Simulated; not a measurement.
# ThN2 (fluorite): a single-point run

The task is a single-point run on ThN2 (fluorite). The structure is shown as the input types it.

Program: an electronic-structure code. Level of theory: DFT PBEsol, scalar-relativistic, plane waves, PAW. These are calculated values, not measurements.

**1. The starting structure**

Symmetry: Fm-3m, No. 225, cubic system. Conventional cell: a = 5.617 Å, b = 5.617 Å, c = 5.617 Å, α = 90.00°, β = 90.00°, γ = 90.00°. Th (site symmetry m-3m) has 8 N at 2.43 Å as nearest neighbours. Around N (site symmetry -43m) lie 4 Th at 2.43 Å.

As a file:

```
CELL_PARAMETERS angstrom
0.00000 2.80847 2.80847
2.80847 0.00000 2.80847
2.80847 2.80847 0.00000
ATOMIC_POSITIONS crystal
Th 0.00000 0.00000 0.00000
N 0.25000 0.25000 0.25000
N 0.75000 0.75000 0.75000
```

**2. Input and run**

Input file input.yaml:

```yaml
crystal:
  lattice:
    - [0.0, 2.808472261, 2.808472261]
    - [2.808472261, 0.0, 2.808472261]
    - [2.808472261, 2.808472261, 0.0]
  atoms:
    - { symbol: Th, position: [0.0, 0.0, 0.0] }
    - { symbol: "N", position: [0.25, 0.25, 0.25] }
    - { symbol: "N", position: [0.75, 0.75, 0.75] }
basis:
  ecutwfc: 420
  ecutrho_ratio: 4
kpoints:
  mp_grid: { grid: [10, 10, 10] }
hamiltonian:
  xc: pbesol
scf:
  occupations: { method: gaussian, width: 0.05 }
  mixing: { algorithm: broyden, beta: 1.0, ndim: 1, preconditioner: none }
  max_iter: 75
output:
  forces: true
  stress: true
```

Run with:

```sh
$ dft run input.yaml --threads 4 --pin off --max-ram 4096MiB --backend cpu --events-out ev --progress --plain --runs-dir out
```

The program printed:

```text
Warning: RAYON_NUM_THREADS=4 ignored (pool sized by the plan → 4); use --threads N
Engine: dft, aarch64-unknown-linux-gnu
Pseudopotentials: kind: paw
Pseudopotential: Th, paw, valence charge 12, recommended cutoff 420 eV (normal), Th.paw
Pseudopotential: N, paw, valence charge 5, recommended cutoff 420 eV (normal), N.paw
Functional definition: PBEsol
  exchange = pbesol_x
  correlation = pbesol_c
Crystal: 3 atoms, lattice volume = 44.304 Å³
Basis set: ecut = 420 eV, 893 PW (Γ), exchange–correlation on 54×54×54 points (8 copies of the dense FFT grid, shifted against one another)
Bands: 15, of which v1, the nominal top of the filled ones, is band 11 counted from 1 (10 counted from 0)
Symmetry: 48 space group operations
Space group: Fm-3m (ITA 225), of the structure as read, at distance tolerance 3.5e-5 Å
k-points: 47 of 1000
Non-local potential: Th, projectors of the file, l = 0: 3, l = 1: 2, l = 2: 2, l = 3: 3
Non-local potential: N, projectors of the file, l = 0: 2, l = 1: 2, l = 2: 1
PAW form: soft (Blöchl's): semilocal exchange-correlation on the pseudo side does not see the compensation charge
PAW frozen core: Th, regenerated for the run's functional, and the local potential with it (the file was generated under x = pbe(κ = 0.804, μ = 0.2195149727645171), c = pbe(β = 0.06672455060314922))
PAW frozen core: N, regenerated for the run's functional, and the local potential with it (the file was generated under x = pbe(κ = 0.804, μ = 0.2195149727645171), c = pbe(β = 0.06672455060314922))
PAW one-centre angular grid: Th, 590 points (default); XC on 64 Gauss nodes
PAW one-centre angular grid: N, 110 points (default); XC on 64 Gauss nodes
Initial density: superposition of atomic densities (neutral atoms: chi_scale 0, normalization atom), corrected by the library's trained network
Initial wavefunctions: pseudopotential atomic-orbital guess
Functional: x = pbesol(κ = 0.804, μ = 0.12345679012345678), c = pbesol(β = 0.046)
SCF iter   1: F=—  HF=-13815.019832 eV  |F-HF|=—  |Δ(HF+E_count)|=         —  Δρ=1.69e-2  dr2=1.32e-1  ethr=1.77e-3  ⟨swp⟩=4.3  Hψ=3440  notcnv=0
SCF iter   2: F=—  HF=-13815.176237 eV  |F-HF|=—  |Δ(HF+E_count)|=   1.56e-1  Δρ=3.74e-2  dr2=7.05e-1  ethr=6.02e-4  ⟨swp⟩=2.9  Hψ=1871  notcnv=0  defer=4  κ⁻¹=1.0e0(r=1)
SCF iter   3: F=—  HF=-13814.989022 eV  |F-HF|=—  |Δ(HF+E_count)|=   1.87e-1  Δρ=8.17e-4  dr2=4.94e-4  ethr=6.02e-4  ⟨swp⟩=3.7  Hψ=1546  notcnv=0  defer=4  κ⁻¹=1.0e0(r=1)
SCF iter   4: F=—  HF=-13814.988929 eV  |F-HF|=—  |Δ(HF+E_count)|=   9.36e-5  Δρ=5.48e-4  dr2=1.75e-4  ethr=2.25e-6  ⟨swp⟩=2.0  Hψ=1432  notcnv=0  defer=4  κ⁻¹=1.0e0(r=1)
SCF iter   5: F=—  HF=-13814.988861 eV  |F-HF|=—  |Δ(HF+E_count)|=   6.70e-5  Δρ=3.37e-4  dr2=5.25e-5  ethr=7.95e-7  ⟨swp⟩=2.0  Hψ=1228  notcnv=0  defer=4  κ⁻¹=1.0e0(r=1)
SCF iter   6: F=—  HF=-13814.988909 eV  |F-HF|=—  |Δ(HF+E_count)|=   4.80e-5  Δρ=6.51e-4  dr2=2.40e-4  ethr=2.38e-7  ⟨swp⟩=2.0  Hψ=1185  notcnv=0  defer=4  κ⁻¹=1.0e0(r=1)
SCF iter   7: F=—  HF=-13814.988847 eV  |F-HF|=—  |Δ(HF+E_count)|=   6.23e-5  Δρ=4.40e-5  dr2=1.05e-6  ethr=2.38e-7  ⟨swp⟩=2.0  Hψ=1180  notcnv=0  defer=4  κ⁻¹=1.0e0(r=1)
SCF iter   8: F=—  HF=-13814.988847 eV  |F-HF|=—  |Δ(HF+E_count)|=   2.34e-7  Δρ=3.65e-5  dr2=5.41e-7  ethr=4.79e-9  ⟨swp⟩=2.0  Hψ=1227  notcnv=0  defer=4  κ⁻¹=1.0e0(r=1)
SCF iter   9: F=—  HF=-13814.988847 eV  |F-HF|=—  |Δ(HF+E_count)|=   1.60e-7  Δρ=2.34e-5  dr2=2.92e-7  ethr=2.46e-9  ⟨swp⟩=2.0  Hψ=1177  notcnv=0  defer=4  κ⁻¹=1.0e0(r=1)
SCF iter  10: F=—  HF=-13814.988847 eV  |F-HF|=—  |Δ(HF+E_count)|=   4.75e-8  Δρ=2.54e-5  dr2=4.26e-7  ethr=1.33e-9  ⟨swp⟩=2.0  Hψ=1228  notcnv=0  defer=4  κ⁻¹=1.0e0(r=1)
SCF iter  11: F=-13814.988847 eV  HF=-13814.988847 eV  |F-HF|=3.43e-9  |Δ(HF+E_count)|=   1.21e-7  Δρ=3.34e-6  dr2=4.39e-9  ethr=4.55e-10  ⟨swp⟩=3.0  Hψ=2953  notcnv=0
SCF 1 converged in 11 iterations: F = -13814.988847 eV  dr2 = 4.39e-9
SCF converged after 11 iterations
Stability not checked: this state was not tested for a lower state beside it, because the mixer in use, unlike msr1, does not test its closes by its own steps (another_mixer; see scf.mixing.algorithm and scf.lower_state_search)
Free energy (F): -13814.988847 eV
Harris-Foulkes:  -13814.988847 eV  (|F-HF|=3.43e-9)
Internal energy: -13814.985054 eV  (E = F + TS)
E sigma→0 (E₀):  -13814.986950 eV
Entropy (-TS):   -0.003793 eV (-1.264 meV/atom)
Fermi energy:    11.991448 eV
--- Per-component energies (eV) ---
  E_band       = 36.646898
  E_kinetic    = 484.500416
  E_local      = -660.669326  (includes V_loc(G=0)·N_el)
  E_nonlocal   = 253.925334
  E_hartree    = 186.729683
  E_xc         = -505.075837
  E_vxc        = -329.756995  (∫ρ·V_xc dr)
  E_paw        = -12117.928182  (= ΣΔE_a)
  E_vpaw       = -84.810375  (= ΣTr[D̂ρ^β])
  E_aug_tail   = 0.000167  (compensation charges beyond the density's cutoff)
  E_ewald      = -1456.660835
  E_core_change = 0.193526  (= ΣΔE_core)
  E_smearing   = -0.003793  (= −TS)
  E_closure    = -0.000000  (closes the sum)
  Σ components = -13814.988847   (vs F -13814.988847, Δ=0.00e0)
--- Forces (eV/Å), atoms counted from 1 ---
  atom   1  Th    -0.00000000     0.00000000     0.00000000
  atom   2  N      0.00000000    -0.00000000    -0.00000000
  atom   3  N      0.00000000     0.00000000     0.00000000
  max |Σ_I F_I| component: 9.25e-18 eV/Å
--- Stress (GPa, compression-positive) ---
        0.000320       0.000000      -0.000000
        0.000000       0.000320      -0.000000
        0.000000       0.000000       0.000320
  P = ⅓ Tr σ = 0.0003 GPa (0.003 kbar)
```

It took 0.75 s on 4 threads of Arm Neoverse V2, shared host; peak memory 0.33 GiB.

**3. Checking the result**

The run converged and reported no error. That alone doesn't make the input a sound one.

The suspect setting: scf.mixing.algorithm is broyden; scf.mixing.beta is 1.0; scf.mixing.ndim is 1; scf.mixing.preconditioner is none. The danger in general: mixing too aggressive. It still converged here, which does not make the setting sound. Several mixing settings were changed at once, so this run can't tell how much each is to blame.

Run again and compare: delete scf.mixing.algorithm, scf.mixing.beta, scf.mixing.ndim and scf.mixing.preconditioner (the default then holds).

**4. Second run, to compare**

Changed as well, apart from the cure: scf.max_iter, output requests.

input.yaml: that of step 2 with these lines changed.

```diff
@@ -18,4 +18,2 @@
   occupations: { method: gaussian, width: 0.05 }
-  mixing: { algorithm: broyden, beta: 1.0, ndim: 1, preconditioner: none }
-  max_iter: 75
 output:
@@ -23 +21,2 @@
   stress: true
+  eigenvalues: true
```

Run with:

```sh
$ dft run input.yaml --threads 4 --pin off --max-ram 4096MiB --backend cpu --events-out ev --progress --plain --runs-dir out
```

The main lines of its log:

```text
[...]
Basis set: ecut = 420 eV, 893 PW (Γ), exchange–correlation on 54×54×54 points (8 copies of the dense FFT grid, shifted against one another)
[...]
k-points: 47 of 1000
[...]
SCF iter   1: F=—  HF=-13815.019843 eV  |F-HF|=—  |Δ(HF+E_count)|=         —  Δρ=1.69e-2  dr2=1.32e-1  ethr=1.77e-3  ⟨swp⟩=4.3  Hψ=3440  notcnv=0
preconditioner: auto → Kerker (q_TF=auto, 2.428 Å⁻¹)  [metal: Δε(μ)=0.022 eV  Ē_g=11.546 eV  σ=0.050 eV  W_gap=0.24  n_scr=14 (ndim 8)  ℏωp=24.9 eV  f_vac=0.008  D(μ)=2.83/eV (n_scr^D=26)]
SCF iter   2: F=—  HF=-13814.989707 eV  |F-HF|=—  |Δ(HF+E_count)|=   3.01e-2  Δρ=4.15e-3  dr2=7.35e-3  ethr=6.02e-4  ⟨swp⟩=2.1  Hψ=1475  notcnv=0  defer=4
[...]
SCF iter   6: F=—  HF=-13814.988846 eV  |F-HF|=—  |Δ(HF+E_count)|=   3.63e-6  Δρ=1.84e-5  dr2=1.16e-7  ethr=1.61e-8  ⟨swp⟩=2.4  Hψ=1085  notcnv=0  defer=4
SCF iter   7: F=-13814.988847 eV  HF=-13814.988847 eV  |F-HF|=1.03e-8  |Δ(HF+E_count)|=   2.42e-7  Δρ=3.20e-6  dr2=3.48e-9  ethr=4.55e-10  ⟨swp⟩=6.3  Hψ=3234  notcnv=0
[...]
SCF converged after 7 iterations
Free energy (F): -13814.988847 eV
[...]
E sigma→0 (E₀):  -13814.986950 eV
[...]
Fermi energy:    11.991483 eV
[...]
  P = ⅓ Tr σ = 0.0004 GPa (0.004 kbar)
[...]
```

It took 0.62 s on 4 threads of Arm Neoverse V2, shared host; peak memory 0.35 GiB.

```
       run     ending  energy change  pressure (GPa)  gap (eV)  force (eV/Å)  cycles    time
 first try  converged   0.0 meV/atom             0.0      0.00          0.00      11  0.75 s
second try  converged              0             0.0      0.00          0.00       7  0.62 s
```

**5. Summary of results**

| quantity | value |
| --- | --- |
| first try | converged, 11 SCF cycles |
| setting under test | mixing.algorithm broyden, mixing.beta 1.0, mixing.ndim 1, preconditioner none |
| second try | converged, 7 SCF cycles |
| energy (zero set by the potentials) | -13814.9888 eV |
| pressure | 0.00 GPa |
| gap on the mesh | none (metal on this mesh) |
| largest force | 0.000 eV/Å |

Both runs end at the same energy: the doubtful setting did not spoil the result here, but it cost 11 cycles against 7.
